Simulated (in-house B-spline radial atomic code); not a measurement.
**La²⁴⁺: excited configurations**

How much energy does it take to promote electrons of La²⁴⁺ to other shells? Each configuration is solved by itself and compared with the reference.

The numbers are computed with in-house B-spline radial atomic code version 1 (Dirac-Hartree-Fock, average of configuration, Fermi nucleus, basis-set limit), except any that are marked as measured or tabulated.

## (1) The system

```
element       : lanthanum (Z = 57)
charge        : +24
electrons     : 33
configuration : [Ar] 3d10 4s2 4p3
Hamiltonian   : Dirac-Coulomb
nucleus       : Fermi, rms radius 4.855 fm
```

The outer shells:

[Ar] 3d10 4s2 4p3
```
[Ar] core
3d [↑↓][↑↓][↑↓][↑↓][↑↓]
4s [↑↓]
4p [↑ ][↑ ][↑ ]
```

The boxes draw the filling by Hund's rule, which heavy ions in jj coupling don't follow; these runs average over all states of the configuration.

Settings of the run:

```ini
Z = 57
electrons = 33.0
configuration = [Ar] 3d10 4s2 4p3
hamiltonian = dirac
method = hf
spin_polarised = False
nucleus = fermi
rms_radius = 4.855
mass_number = 139
atomic_mass = 138.906362927
speed_of_light = 137.035999084
```

From the earlier run of the reference: total energy -8228.066801 hartree. Levels, eight at most:

```tsv
orbital	occupation	energy (eV)	<r> (bohr)
3s1/2	2	-2091.05	0.2803
3p1/2	2	-1932.52	0.2705
3p3/2	4	-1847.37	0.2816
3d3/2	4	-1577.09	0.2523
3d5/2	6	-1558.94	0.2558
4s1/2	2	-890.33	0.5944
4p1/2	1	-830.00	0.5996
4p3/2	2	-806.85	0.6166
```

## (2) Configuration [Ar] 3d10 4s2 4p2 4d1

Settings: those of step 1 with these lines changed.

```diff
@@ -2,3 +2,3 @@
 electrons = 33.0
-configuration = [Ar] 3d10 4s2 4p3
+configuration = [Ar] 3d10 4s2 4p2 4d1
 hamiltonian = dirac
```

From the run's result record (rounded, not every field):

```text
status: converged
iterations: 9
energy [hartree]: {"total": -8224.03819644, "kinetic": 8816.17295584, "nuclear": -19102.7362504, "coulomb": 2236.13649619, "exact_exchange": -173.61139808}
breit [hartree]: {"gaunt": 7.621556, "retardation": -0.7828982, "frequency_dependence": -0.08477559}
qed [hartree]: {"self_energy": 5.334768, "uehling": -0.7748728, "wichmann_kroll": 0.02013448}
recoil [hartree]: 0.02192551
total_with_corrections [hartree]: -8212.68235955
orbitals [hartree, bohr; first row names the columns]:
  - ["name", "occ", "eps", "<r>"]
  - ["1s1/2", 2.0, -1466.2973, 0.025061]
  - ["2s1/2", 2.0, -259.78602, 0.10669]
  - ["2p1/2", 2.0, -246.03707, 0.089861]
  - ["2p3/2", 4.0, -230.7589, 0.095891]
  - ["3s1/2", 2.0, -76.853489, 0.28029]
  - ["3p1/2", 2.0, -71.019257, 0.27057]
  - ["3p3/2", 4.0, -67.891042, 0.28171]
  - ["3d3/2", 4.0, -57.978312, 0.25228]
  - ["3d5/2", 6.0, -57.311455, 0.25582]
  - ["4s1/2", 2.0, -32.64109, 0.59454]
  - ["4p1/2", 0.66667, -30.544164, 0.59938]
  - ["4p3/2", 1.3333, -29.695299, 0.61638]
  - ["4d3/2", 0.4, -26.008216, 0.62082]
  - ["4d5/2", 0.6, -25.838593, 0.62558]
sum_r [bohr^k]: {"-1": 335.1418, "1": 8.63356, "2": 3.645629}
energy_minus_base [hartree]: 4.02860456
energy_minus_base_with_corrections [hartree]: 4.01368457
```

Run time: 0.67 s. Hardware: 1 thread, shared host.

energy_minus_base is the energy less that of the reference run.

## (3) Configuration [Ne] 3s2 3p5 3d10 4s2 4p3 6s1

Settings: those of step 2 with these lines changed.

```diff
@@ -2,3 +2,3 @@
 electrons = 33.0
-configuration = [Ar] 3d10 4s2 4p2 4d1
+configuration = [Ne] 3s2 3p5 3d10 4s2 4p3 6s1
 hamiltonian = dirac
```

Results of the run:

```text
status: converged
iterations: 9
energy [hartree]: {"total": -8171.17763421, "kinetic": 8761.91094309, "nuclear": -18928.974763, "coulomb": 2163.92144656, "exact_exchange": -168.035260872}
breit [hartree]: {"gaunt": 7.547264, "retardation": -0.7721488, "frequency_dependence": -0.08344194}
qed [hartree]: {"self_energy": 5.339204, "uehling": -0.775809, "wichmann_kroll": 0.02015775}
recoil [hartree]: 0.0219044
total_with_corrections [hartree]: -8159.88050369
orbitals [hartree, bohr; first row names the columns]:
  - ["name", "occ", "eps", "<r>"]
  - ["1s1/2", 2.0, -1469.3306, 0.02506]
  - ["2s1/2", 2.0, -262.46658, 0.10661]
  - ["2p1/2", 2.0, -248.75375, 0.089877]
  - ["2p3/2", 4.0, -233.45368, 0.095909]
  - ["3s1/2", 2.0, -78.628998, 0.27887]
  - ["3p1/2", 1.6667, -73.05782, 0.26839]
  - ["3p3/2", 3.3333, -69.893522, 0.27929]
  - ["3d3/2", 4.0, -60.018515, 0.24997]
  - ["3d5/2", 6.0, -59.342465, 0.25341]
  - ["4s1/2", 2.0, -33.770747, 0.58593]
  - ["4p1/2", 1.0, -31.534641, 0.59052]
  - ["4p3/2", 2.0, -30.648847, 0.6072]
  - ["6s1/2", 1.0, -11.872725, 1.5898]
sum_r [bohr^k]: {"-1": 332.0933, "1": 9.849664, "2": 6.262695}
energy_minus_base [hartree]: 56.8891668
energy_minus_base_with_corrections [hartree]: 56.8155404
```

Wall time 0.75 s (1 thread, shared host).

Radial density 4πr²n(r) and radial functions P(r) = rR(r):

```tsv
r (bohr)	4πr²n	3p3/2	4p3/2	6s1/2
0.00224	9.856	0.0116	0.0062	0.0774
0.00337	18.21	0.0249	0.0133	0.1043
0.00509	31.70	0.0532	0.0284	0.1355
0.00769	49.99	0.1106	0.0590	0.1646
0.0116	68.09	0.2208	0.1178	0.1776
0.0175	76.04	0.4157	0.2213	0.1507
0.0264	69.39	0.7145	0.3787	0.0555
0.0399	67.12	1.0615	0.5564	-0.1117
0.0602	87.92	1.2134	0.6151	-0.2670
0.0908	92.41	0.7422	0.3168	-0.2185
0.137	68.37	-0.5494	-0.4040	0.1394
0.207	77.19	-1.8758	-0.9154	0.4041
0.312	51.69	-1.8966	-0.1996	-0.0653
0.471	18.06	-0.8257	1.2398	-0.5367
0.711	9.073	-0.1268	1.3422	0.3839
1.07	0.7675	-0.0046	0.3960	0.3407
1.62	1.062	0.0000	0.0231	-1.0295
2.44	0.1467	0.0000	0.0001	-0.3830
3.69	0.0001242	0.0000	0.0000	-0.0111
5.56	7.856e-10	0.0000	0.0000	0.0000
```

Clear maxima of the radial density (full grid of the record): 0.018, 0.074, 0.21, 1.6 bohr.

## (4) Run with [Ar] 3d9 4s2 4p3 7s1

Settings: those of step 3 with these lines changed.

```diff
@@ -2,3 +2,3 @@
 electrons = 33.0
-configuration = [Ne] 3s2 3p5 3d10 4s2 4p3 6s1
+configuration = [Ar] 3d9 4s2 4p3 7s1
 hamiltonian = dirac
```

Results of the run:

```text
status: converged
iterations: 9
energy [hartree]: {"total": -8179.02239532, "kinetic": 8773.14894522, "nuclear": -18937.0669801, "coulomb": 2153.6250436, "exact_exchange": -168.729404003}
breit [hartree]: {"gaunt": 7.603023, "retardation": -0.7809545, "frequency_dependence": -0.08555058}
qed [hartree]: {"self_energy": 5.342397, "uehling": -0.7757203, "wichmann_kroll": 0.02015671}
recoil [hartree]: 0.02195421
total_with_corrections [hartree]: -8167.67708979
orbitals [hartree, bohr; first row names the columns]:
  - ["name", "occ", "eps", "<r>"]
  - ["1s1/2", 2.0, -1469.3298, 0.025063]
  - ["2s1/2", 2.0, -262.89275, 0.10663]
  - ["2p1/2", 2.0, -249.15296, 0.089797]
  - ["2p3/2", 4.0, -233.86746, 0.09581]
  - ["3s1/2", 2.0, -79.136705, 0.27852]
  - ["3p1/2", 2.0, -73.32318, 0.26854]
  - ["3p3/2", 4.0, -70.143463, 0.27949]
  - ["3d3/2", 3.6, -60.480106, 0.24948]
  - ["3d5/2", 5.4, -59.798765, 0.25291]
  - ["4s1/2", 2.0, -33.984766, 0.58534]
  - ["4p1/2", 1.0, -31.758353, 0.58917]
  - ["4p3/2", 2.0, -30.870355, 0.60576]
  - ["7s1/2", 1.0, -8.3019152, 2.267]
sum_r [bohr^k]: {"-1": 332.2353, "1": 10.54053, "2": 9.17444}
energy_minus_base [hartree]: 49.0444057
energy_minus_base_with_corrections [hartree]: 49.0189543
```

Wall time 0.86 s (1 thread, shared host).

## (5) Run with [Ar] 3d10 4s2 4p2 7d1

Settings: those of step 4 with these lines changed.

```diff
@@ -2,3 +2,3 @@
 electrons = 33.0
-configuration = [Ar] 3d9 4s2 4p3 7s1
+configuration = [Ar] 3d10 4s2 4p2 7d1
 hamiltonian = dirac
```

Results of the run:

```text
status: converged
iterations: 9
energy [hartree]: {"total": -8205.45986266, "kinetic": 8797.67823539, "nuclear": -19027.8550057, "coulomb": 2197.68373939, "exact_exchange": -172.966831715}
breit [hartree]: {"gaunt": 7.613383, "retardation": -0.7812548, "frequency_dependence": -0.08482815}
qed [hartree]: {"self_energy": 5.33586, "uehling": -0.7750154, "wichmann_kroll": 0.02013817}
recoil [hartree]: 0.02191517
total_with_corrections [hartree]: -8194.10966447
orbitals [hartree, bohr; first row names the columns]:
  - ["name", "occ", "eps", "<r>"]
  - ["1s1/2", 2.0, -1467.6263, 0.025061]
  - ["2s1/2", 2.0, -261.0968, 0.10668]
  - ["2p1/2", 2.0, -247.35427, 0.089847]
  - ["2p3/2", 4.0, -232.07304, 0.095874]
  - ["3s1/2", 2.0, -78.026441, 0.27997]
  - ["3p1/2", 2.0, -72.198386, 0.27021]
  - ["3p3/2", 4.0, -69.061349, 0.28129]
  - ["3d3/2", 4.0, -59.165538, 0.25183]
  - ["3d5/2", 6.0, -58.496013, 0.25534]
  - ["4s1/2", 2.0, -33.509219, 0.59074]
  - ["4p1/2", 0.66667, -31.392191, 0.595]
  - ["4p3/2", 1.3333, -30.528033, 0.61171]
  - ["7d3/2", 0.4, -7.3265902, 2.4476]
  - ["7d5/2", 0.6, -7.3025542, 2.4561]
sum_r [bohr^k]: {"-1": 333.8281, "1": 10.43798, "2": 9.925607}
energy_minus_base [hartree]: 22.6069383
energy_minus_base_with_corrections [hartree]: 22.5863796
```

Wall time 0.88 s (1 thread, shared host).

## (6) [Ne] 3s2 3p5 3d10 4s2 4p3 4d1

Settings: those of step 5 with these lines changed.

```diff
@@ -2,3 +2,3 @@
 electrons = 33.0
-configuration = [Ar] 3d10 4s2 4p2 7d1
+configuration = [Ne] 3s2 3p5 3d10 4s2 4p3 4d1
 hamiltonian = dirac
```

Results of the run:

```text
status: converged
iterations: 9
energy [hartree]: {"total": -8185.56971894, "kinetic": 8775.65328428, "nuclear": -18987.437659, "coulomb": 2194.8999071, "exact_exchange": -168.68525133}
breit [hartree]: {"gaunt": 7.552474, "retardation": -0.773557, "frequency_dependence": -0.08342619}
qed [hartree]: {"self_energy": 5.334443, "uehling": -0.7751716, "wichmann_kroll": 0.0201414}
recoil [hartree]: 0.02189533
total_with_corrections [hartree]: -8174.27291978
orbitals [hartree, bohr; first row names the columns]:
  - ["name", "occ", "eps", "<r>"]
  - ["1s1/2", 2.0, -1468.2525, 0.025059]
  - ["2s1/2", 2.0, -261.38193, 0.10663]
  - ["2p1/2", 2.0, -247.6697, 0.08989]
  - ["2p3/2", 4.0, -232.37183, 0.095924]
  - ["3s1/2", 2.0, -77.673142, 0.2792]
  - ["3p1/2", 1.6667, -72.101139, 0.26873]
  - ["3p3/2", 3.3333, -68.945338, 0.27968]
  - ["3d3/2", 4.0, -59.055948, 0.25038]
  - ["3d5/2", 6.0, -58.382406, 0.25383]
  - ["4s1/2", 2.0, -33.098756, 0.58964]
  - ["4p1/2", 1.0, -30.890369, 0.59453]
  - ["4p3/2", 2.0, -30.018812, 0.61146]
  - ["4d3/2", 0.4, -26.3885, 0.61311]
  - ["4d5/2", 0.6, -26.212747, 0.61794]
sum_r [bohr^k]: {"-1": 333.119, "1": 8.902671, "2": 3.91243}
energy_minus_base [hartree]: 42.4970821
energy_minus_base_with_corrections [hartree]: 42.4231243
```

It took 0.7 s on 1 thread, shared host.

## (7) The excitation energies

| net move | configuration | energy above the reference (eV) | with Breit, QED, recoil (eV) | largest <r> (bohr) |
| --- | --- | --- | --- | --- |
| 4p → 4d | [Ar] 3d10 4s2 4p2 4d1 | 109.62 | 109.22 | 0.626 |
| 4p → 7d | [Ar] 3d10 4s2 4p2 7d1 | 615.17 | 614.61 | 2.46 |
| 3p → 4d | [Ne] 3s2 3p5 3d10 4s2 4p3 4d1 | 1156.40 | 1154.39 | 0.618 |
| 3d → 7s | [Ar] 3d9 4s2 4p3 7s1 | 1334.57 | 1333.87 | 2.27 |
| 3p → 6s | [Ne] 3s2 3p5 3d10 4s2 4p3 6s1 | 1548.03 | 1546.03 | 1.59 |

Quantum defects of the promoted electron, δ = n − ζ/√(−2ε) with ζ = 25 and ε its orbital energy in hartree:

| promotion | δ |
| --- | --- |
| 4p → 7d | 0.463 |
| 3d → 7s | 0.865 |
| 3p → 6s | 0.870 |

What this shows: The lowest of them is 4p → 4d at 109.62 eV and the highest 3p → 6s at 1548.03 eV. Koopmans' estimate of the ionisation threshold is 806.85 eV; 3 configurations exceed it by over 2 % and could autoionise. Two partly filled shells share a symmetry and can mix in the average, which may lower the energy, for: 3p → 4d; 3p → 6s. These are averages over configurations, without correlation, not spectroscopic levels.
